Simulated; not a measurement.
# YSi3: a closer look at a trial structure

Aim: for this structure of YSi3, compute bands, density of states and charges.

Program: an electronic-structure code. Level of theory: DFT PBE, scalar-relativistic, plane waves, PAW. These are calculated values, not measurements.

1 further run of the same task is left out (set aside as unsound or not needed).

### Step 1. The structure to begin with

Symmetry: Pmmm, No. 47, orthorhombic system. Conventional cell: a = 3.140 Å, b = 4.486 Å, c = 5.104 Å, α = 90.00°, β = 90.00°, γ = 90.00°. Y (site symmetry mmm) has 12 Si at 3.00 to 3.02 Å and 2 Y at 3.14 Å as nearest neighbours. Si (site symmetry mm2) is surrounded by 6 Si at 2.53 to 3.14 Å and 4 Y at 3.02 Å. Around Si (site symmetry mmm) lie 6 Si at 2.58 to 3.14 Å and 4 Y at 3.00 Å.

Coordinates:

```
CELL_PARAMETERS angstrom
3.13991 0.00000 0.00000
0.00000 4.48560 0.00000
0.00000 0.00000 5.10438
ATOMIC_POSITIONS crystal
Y 0.50000 0.50000 0.50000
Si 0.00000 0.00000 0.24796
Si 0.00000 0.00000 0.75204
Si 0.00000 0.50000 0.00000
```

The cell was relaxed beforehand at this level, from a generated guess; it needn't be the stable form of this composition. At a tolerance of 0.05 Å it has space group Pmmm (No. 47); it has 17.97 Å³/atom, an uncorrected energy of -0.18 eV/atom over the elements.

### Step 2. Static run: bands, density of states and charges

The input, input.yaml:

```yaml
crystal:
  lattice:
    - [3.1399140526, 0.0, 0.0]
    - [0.0, 4.4856022624, 0.0]
    - [0.0, 0.0, 5.1043765646]
  atoms:
    - { symbol: "Y", position: [0.5, 0.5, 0.5] }
    - { symbol: Si, position: [0.0, 0.0, 0.2479572459] }
    - { symbol: Si, position: [0.0, 0.0, 0.7520427541] }
    - { symbol: Si, position: [0.0, 0.5, 0.0] }
basis:
  ecutwfc: 420
kpoints:
  mp_grid: { grid: [16, 10, 10] }
  band_path:
    path:
      - [[0.0, 0.0, 0.0], [0.5, 0.0, 0.0], [0.5, 0.5, 0.0], [0.0, 0.5, 0.0], [0.0, 0.0, 0.0], [0.0, 0.0, 0.5], [0.5, 0.0, 0.5], [0.5, 0.5, 0.5], [0.0, 0.5, 0.5], [0.0, 0.0, 0.5]]
      - [[0.5, 0.0, 0.0], [0.5, 0.0, 0.5]]
      - [[0.0, 0.5, 0.0], [0.0, 0.5, 0.5]]
      - [[0.5, 0.5, 0.0], [0.5, 0.5, 0.5]]
    npoints: 14
hamiltonian:
  xc: pbe
scf:
  occupations: { method: gaussian, width: 0.1 }
  n_extra_bands: 10
output:
  forces: true
  stress: true
  eigenvalues: true
  populations: true
  dos: { projected: true, de: 0.02, nscf_kmesh: { grid: [20, 12, 12] } }
  bader: true
  write_density: true
  write_potential: true
  elf: true
  volumetric_format: npy
```

The run is started by

```console
dft run input.yaml --threads 1 --pin off --max-ram 2560MiB --backend cpu --events-out ev --progress --plain --runs-dir out
```

Log:

```text
Warning: RAYON_NUM_THREADS=1 ignored (pool sized by the plan → 1); use --threads N
scf.n_extra_bands = 10 over 12 filled bands (N_el = 23.0): the run solves 22 bands
Engine: dft, aarch64-unknown-linux-gnu
Pseudopotentials: kind: paw
Pseudopotential: Y, paw, valence charge 11, recommended cutoff 420 eV (normal), Y.paw
Pseudopotential: Si, paw, valence charge 4, recommended cutoff 420 eV (normal), Si.paw
Functional definition: PBE
  parameter kappa = 0.804
  parameter beta = 0.06672455060314922
  exchange = pbe_x(kappa = kappa, mu = beta*pi^2/3)
  correlation = pbe_c(beta = beta)
Crystal: 4 atoms, lattice volume = 71.892 Å³
Basis set: ecut = 420 eV, 1429 PW (Γ), exchange–correlation on 48×60×72 points (8 copies of the dense FFT grid, shifted against one another)
Bands: 22, of which v1, the nominal top of the filled ones, is band 12 counted from 1 (11 counted from 0)
Symmetry: 8 space group operations
Space group: Pmmm (ITA 47), of the structure as read, at distance tolerance 4.2e-5 Å
k-points: 324 of 1600
Non-local potential: Y, projectors of the file, l = 0: 3, l = 1: 2, l = 2: 2, l = 3: 1
Non-local potential: Si, projectors of the file, l = 0: 2, l = 1: 2, l = 2: 2
PAW form: soft (Blöchl's): semilocal exchange-correlation on the pseudo side does not see the compensation charge
PAW one-centre angular grid: Y, 590 points (default); XC on 64 Gauss nodes
PAW one-centre angular grid: Si, 110 points (default); XC on 64 Gauss nodes
Initial density: superposition of atomic densities (neutral atoms: chi_scale 0, normalization atom), corrected by the library's trained network
Initial wavefunctions: pseudopotential atomic-orbital guess
Functional: x = pbe(κ = 0.804, μ = 0.2195149727645171), c = pbe(β = 0.06672455060314922)
SCF iter   1: F=—  HF=-5756.808309 eV  |F-HF|=—  |Δ(HF+E_count)|=         —  Δρ=3.15e-3  dr2=9.95e-3  ethr=1.77e-3  ⟨swp⟩=5.5  Hψ=37780  notcnv=0  defer=98
preconditioner: auto → Kerker (q_TF=auto, 2.256 Å⁻¹)  [metal: Δε(μ)=0.004 eV  Ē_g=9.019 eV  σ=0.100 eV  W_gap=0.02  n_scr=10 (ndim 8)  ℏωp=17.0 eV  f_vac=0.000  D(μ)=1.28/eV (n_scr^D=4)]
SCF iter   2: F=—  HF=-5756.807066 eV  |F-HF|=—  |Δ(HF+E_count)|=   1.24e-3  Δρ=1.70e-3  dr2=2.19e-3  ethr=4.33e-5  ⟨swp⟩=1.0  Hψ=9720  notcnv=0  defer=215
SCF iter   3: F=—  HF=-5756.806961 eV  |F-HF|=—  |Δ(HF+E_count)|=   1.04e-4  Δρ=3.32e-4  dr2=6.97e-5  ethr=9.50e-6  ⟨swp⟩=2.0  Hψ=8223  notcnv=0  defer=215
SCF iter   4: F=—  HF=-5756.806987 eV  |F-HF|=—  |Δ(HF+E_count)|=   2.57e-5  Δρ=4.48e-5  dr2=1.44e-6  ethr=3.03e-7  ⟨swp⟩=2.1  Hψ=8953  notcnv=0  defer=215
iter 5 did not close the SCF: its close was put off for the readings that it lacked (scf_convergence_deferred on its scf_iter line)
SCF iter   5: F=-5756.806987 eV  HF=-5756.806987 eV  |F-HF|=9.39e-9  |Δ(HF+E_count)|=   2.11e-7  Δρ=7.86e-6  dr2=5.14e-8  ethr=6.28e-9  ⟨swp⟩=2.4  Hψ=9223  notcnv=0  defer=215
SCF iter   6: F=-5756.806987 eV  HF=-5756.806987 eV  |F-HF|=1.00e-9  |Δ(HF+E_count)|=   2.76e-9  Δρ=1.67e-6  dr2=3.20e-9  ethr=2.24e-10  ⟨swp⟩=9.5  Hψ=44259  notcnv=0
SCF 1 converged in 6 iterations: F = -5756.806987 eV  dr2 = 3.20e-9
NSCF: frozen V_eff on 172 k-points
NSCF: frozen V_eff on 539 k-points
SCF converged after 6 iterations
Free energy (F): -5756.806987 eV
Harris-Foulkes:  -5756.806987 eV  (|F-HF|=1.00e-9)
Internal energy: -5756.800523 eV  (E = F + TS)
E sigma→0 (E₀):  -5756.803755 eV
Entropy (-TS):   -0.006464 eV (-1.616 meV/atom)
Fermi energy:    10.634495 eV
--- Per-component energies (eV) ---
  E_band       = -45.529387
  E_kinetic    = 430.054669
  E_local      = -667.794556  (includes V_loc(G=0)·N_el)
  E_nonlocal   = 126.200353
  E_hartree    = 234.545623
  E_xc         = -341.818390
  E_vxc        = -343.335799  (∫ρ·V_xc dr)
  E_paw        = -4362.669960  (= ΣΔE_a)
  E_vpaw       = -59.746108  (= ΣTr[D̂ρ^β])
  E_aug_tail   = 0.000024  (compensation charges beyond the density's cutoff)
  E_ewald      = -1175.318286
  E_smearing   = -0.006464  (= −TS)
  E_closure    = 0.000000  (closes the sum)
  Σ components = -5756.806987   (vs F -5756.806987, Δ=0.00e0)
--- Forces (eV/Å), atoms counted from 1 ---
  atom   1  Y      0.00000000    -0.00000000     0.00000000
  atom   2  Si     0.00000000    -0.00000000    -0.00049941
  atom   3  Si    -0.00000000     0.00000000     0.00049941
  atom   4  Si     0.00000000     0.00000000     0.00000000
  max |Σ_I F_I| component: 2.20e-29 eV/Å
--- Stress (GPa, compression-positive) ---
        0.039039      -0.000000      -0.000000
       -0.000000       0.040193      -0.000000
       -0.000000      -0.000000      -0.007625
  P = ⅓ Tr σ = 0.0239 GPa (0.239 kbar)
--- Band table (eV; the first three rows and the last of 324) ---
  k-point 0: bands = ["-31.5850", "-11.7372", "-11.7076", "-11.2099", "-1.5093", "3.3723", "4.3280", "5.8732", "6.7311", "8.9338", "10.0832", "11.4308", "12.2219", "13.1669", "13.7131", "14.5609", "15.0711", "16.2433", "16.3719", "17.5784", "17.9003", "18.2842"]
  k-point 1: bands = ["-31.5849", "-11.7400", "-11.7074", "-11.2099", "-1.4505", "2.9773", "4.6217", "5.8542", "6.9512", "8.9446", "9.9057", "11.4200", "12.1604", "13.2204", "13.7637", "14.5711", "15.2803", "16.3613", "16.3794", "17.4140", "17.6059", "18.0529"]
  k-point 2: bands = ["-31.5849", "-11.7473", "-11.7070", "-11.2097", "-1.2789", "2.2975", "5.0679", "5.8055", "7.4996", "8.9719", "9.4717", "11.4374", "12.0173", "13.3603", "13.8913", "14.5981", "15.5763", "16.2984", "16.7088", "16.7385", "17.5923", "17.7108"]
  k-point 323: bands = ["-31.4734", "-12.2363", "-11.6025", "-11.5824", "2.5039", "2.6208", "2.7939", "6.7112", "7.5552", "7.6022", "7.7712", "11.4126", "12.4180", "13.0341", "13.2434", "13.6497", "14.5229", "14.8650", "15.2163", "15.8927", "15.9926", "18.5287"]
--- Löwdin populations: 4 sites ---
  site symbol       q [e]
     0      Y     10.8198
     1     Si      4.0109
     2     Si      4.0109
     3     Si      3.9405
  spilling = 0.009472 (of n_electrons = 23.000000)
--- Bader charges: 4 sites ---
  site symbol  charge [e]  shift [e]
     0      Y      1.3757     0.0000
     1     Si     -0.5179     0.0014
     2     Si     -0.5179     0.0014
     3     Si     -0.3398     0.0029
  estimated error of the sums over rays = 4.4e-4 e
```

Wall time 82 s (1 thread of Arm Neoverse V1, shared host); peak memory 0.78 GiB.

Site by site:

| atom | Löwdin electrons | Bader charge (e) | Bader volume (Å³) |
| --- | --- | --- | --- |
| Y1 | 10.82 | +1.38 | 15.0 |
| Si2 | 4.01 | -0.52 | 19.2 |
| Si3 | 4.01 | -0.52 | 19.2 |
| Si4 | 3.94 | -0.34 | 18.5 |

The Löwdin counts miss 0.22 of the 23 electrons, which the atomic orbitals do not span, so they are no charges.

bands.tsv at the labelled points (eV, zero at the Fermi level; the bands nearest the Fermi level):

```
point  band 8  band 9  band 10  band 11  band 12  band 13  band 14  band 15
    Γ   -4.76   -3.90    -1.70    -0.55     0.80     1.59     2.53     3.08
    X   -4.86   -4.36    -2.39    -1.68    -0.82     0.45     1.09     1.26
    S   -4.33   -4.16    -4.02    -3.50    -1.73     1.56     2.49     2.78
    Y   -5.10   -3.31    -2.34     0.85     1.28     3.44     3.62     3.64
    Γ   -4.76   -3.90    -1.70    -0.55     0.80     1.59     2.53     3.08
    Z   -4.40   -3.21    -1.60    -0.61     0.65     1.08     3.08     3.62
    U   -4.18   -3.21    -2.91    -2.63    -0.53     0.33     0.73     0.78
    R   -3.92   -3.08    -3.03    -2.86     0.78     1.78     2.40     2.61
    T   -5.68   -0.32    -0.08     0.88     1.12     1.84     2.01     2.62
    Z   -4.40   -3.21    -1.60    -0.61     0.65     1.08     3.08     3.62
    X   -4.86   -4.36    -2.39    -1.68    -0.82     0.45     1.09     1.26
    U   -4.18   -3.21    -2.91    -2.63    -0.53     0.33     0.73     0.78
    Y   -5.10   -3.31    -2.34     0.85     1.28     3.44     3.62     3.64
    T   -5.68   -0.32    -0.08     0.88     1.12     1.84     2.01     2.62
    S   -4.33   -4.16    -4.02    -3.50    -1.73     1.56     2.49     2.78
    R   -3.92   -3.08    -3.03    -2.86     0.78     1.78     2.40     2.61
```

States per cell in windows of 1 eV, from dos.tsv and pdos.tsv (zero at the Fermi level):

```csv
from,to,total,Y 4d,Si 3s,Si 3p
-8,-7,1.10,0.15,0.52,0.39
-7,-6,0.81,0.10,0.37,0.32
-6,-5,0.92,0.10,0.26,0.52
-5,-4,1.58,0.18,0.15,1.18
-4,-3,1.72,0.28,0.15,1.22
-3,-2,2.03,0.40,0.24,1.31
-2,-1,1.99,0.52,0.19,1.19
-1,0,1.60,0.52,0.18,0.81
0,1,1.85,0.52,0.25,0.90
1,2,2.51,0.94,0.30,0.95
2,3,2.88,1.20,0.31,0.89
3,4,2.72,1.01,0.34,0.86
4,5,2.58,0.94,0.24,0.85
5,6,2.67,0.81,0.17,0.94
```

A further 11 or so states lie below the table's range.

Density in a lattice plane of the grid's cell (edges 3.14 and 5.10 Å, at 0.500 of the third edge), which holds Y and Si.

Ten even steps from '0' (0.05 e/Å³) to '9' (3.58 e/Å³):
```
00000000000000
00000000000000
11000000000001
00000000000000
00000000000000
00000011100000
00001234321000
00013578753100
00025899985200
00025999995200
00025899985200
00013578753100
00001234321000
00000011100000
00000000000000
00000000000000
11000000000001
00000000000000
00000000000000
00000000000000
```
Columns run along the first of these edges and rows up along the second, over one cell in 14 and 20 even steps from the bottom left corner. Atoms in the plane (fractional): Y at (0.50, 0.50), Si at (0.00, 0.00).

ELF in the same plane.

Ten even steps from ' ' (0.12) to '@' (0.84):
```
==--==##@@%%##**##%%@@##==--
++++##%%%%##**++**##%%%%##++
%%%%%%%%##++==--==++##%%%%%%
%%%%%%**==::      ::==**%%%%
##**==::              ::==**
==--..    ..--==--..    ..--
..      --##@@@@@@##--      
      --##@@@@@@@@@@##--    
    ..**@@@@%%**%%@@@@**..  
    ::##@@@@**--**@@@@##::  
    ..**@@@@%%**%%@@@@**..  
      --##@@@@@@@@@@##--    
..      --##@@@@@@##--      
==--..    ..--==--..    ..--
##**==::              ::==**
%%%%%%**==::      ::==**%%%%
%%%%%%%%##++==--==++##%%%%%%
++++##%%%%##**++**##%%%%##++
==--==##@@%%##**##%%@@##==--
**====##@@@@######@@@@##====
```
Columns run along the first of these edges and rows up along the second, over one cell in 14 and 20 even steps from the bottom left corner. Atoms in the plane (fractional): Y at (0.50, 0.50), Si at (0.00, 0.00).

Both are smooth fields of the valence electrons: close to the nuclei they are not physical.

The highest ELF values outside the cores: 0.81 in the shell around Si, 1.0 Å from Si; 0.80 on the Si–Si line, 1.0 Å from Si; 0.79 beside Si, off the lines to its neighbours, 0.9 Å from Si.

### Step 3. Variant: xc rpbe, pseudopotentials.kind nc, mixing.algorithm broyden, mixing.beta 0.3, mixing.ndim 8, ecutwfc left out

The input, input.yaml:

```yaml
crystal:
  lattice:
    - [3.1399140526, 0.0, 0.0]
    - [0.0, 4.4856022624, 0.0]
    - [0.0, 0.0, 5.1043765646]
  atoms:
    - { symbol: "Y", position: [0.5, 0.5, 0.5] }
    - { symbol: Si, position: [0.0, 0.0, 0.2479572459] }
    - { symbol: Si, position: [0.0, 0.0, 0.7520427541] }
    - { symbol: Si, position: [0.0, 0.5, 0.0] }
kpoints:
  mp_grid: { grid: [16, 10, 10] }
hamiltonian:
  xc: rpbe
  pseudopotentials: { kind: nc }
scf:
  occupations: { method: gaussian, width: 0.1 }
  mixing: { algorithm: broyden, beta: 0.3, ndim: 8 }
output:
  forces: true
  eigenvalues: true
  stress: true
```

The run is started by

```console
dft run input.yaml --threads 1 --pin off --max-ram 2560MiB --backend cpu --events-out ev --progress --plain --runs-dir out
```

Log (excerpt; [...] marks lines left out):

```text
Warning: RAYON_NUM_THREADS=1 ignored (pool sized by the plan → 1); use --threads N
[...]
Pseudopotentials: kind: nc
Pseudopotential: Y, nc, valence charge 11, recommended cutoff 979.609905 eV (normal), Y.nc.paw
Pseudopotential: Si, nc, valence charge 4, recommended cutoff 489.804952 eV (normal), Si.nc.paw
Functional definition: RPBE
[...]
Crystal: 4 atoms, lattice volume = 71.892 Å³
Basis set: ecut = 979.609905 eV, 4985 PW (Γ), exchange–correlation on 72×96×108 points (8 copies of the dense FFT grid, shifted against one another)
Bands: 16, of which v1, the nominal top of the filled ones, is band 12 counted from 1 (11 counted from 0)
[... 2 set-up lines as earlier in the session ...]
k-points: 324 of 1600
[...]
SCF iter   1: F=—  HF=-1457.140409 eV  |F-HF|=—  |Δ(HF+E_count)|=         —  Δρ=3.55e-2  dr2=2.93e0  ethr=3.10e-3  ⟨swp⟩=6.2  Hψ=32273  notcnv=0
[...]
Free energy (F): -1456.509297 eV
[...]
E sigma→0 (E₀):  -1456.506029 eV
Entropy (-TS):   -0.006536 eV (-1.634 meV/atom)
Fermi energy:    10.762676 eV
[...]
--- Forces (eV/Å), atoms counted from 1 ---
  atom   1  Y      0.00000000    -0.00000000     0.00000000
  atom   2  Si     0.00000000    -0.00000000    -0.03937745
  atom   3  Si    -0.00000000     0.00000000     0.03937745
  atom   4  Si     0.00000000     0.00000000     0.00000000
[...]
--- Stress (GPa, compression-positive) ---
        1.378850       0.000000      -0.000000
        0.000000       1.065806      -0.000000
       -0.000000      -0.000000       1.004288
  P = ⅓ Tr σ = 1.1496 GPa (11.496 kbar)
--- Band table (eV; the first three rows and the last of 324) ---
  k-point 0: bands = ["-31.5523", "-11.6740", "-11.6455", "-11.1606", "-1.3911", "3.4912", "4.4356", "5.9907", "6.8596", "9.0706", "10.2298", "11.5438", "12.3356", "13.2844", "13.8542", "14.7070"]
[...]
```

Wall time 81 s (1 thread of Arm Neoverse V1, shared host); peak memory 0.97 GiB.

| run | ending | energy change | pressure (GPa) | gap (eV) | force (eV/Å) | cycles | time |
| --- | --- | --- | --- | --- | --- | --- | --- |
| step 2 | converged | - | 0.0 | 0.00 | 0.00 | 6 | 82 s |
| variant | converged | not comparable | 1.1 | 0.00 | 0.04 | 10 | 81 s |

Total energies don't compare across a change of functional and potentials; the pressure goes from 0.0 to 1.1 GPa and the largest force goes from 0.00 to 0.04 eV/Å. The cutoff changed too.

### Step 4. What came out

| quantity | value |
| --- | --- |
| gap | none (metal) |
| states at the Fermi level | 1.45 per eV per cell |
| Bader charges | Y +1.38, Si -0.52 to -0.34 e |

In words: It comes out metallic. Of the projected weight within 0.25 eV of the Fermi level, the largest part is Si 3p (55 %) and Y 4d (28 %). Bader charges reach 1.4 e, so charge transfer in this metal is strong.
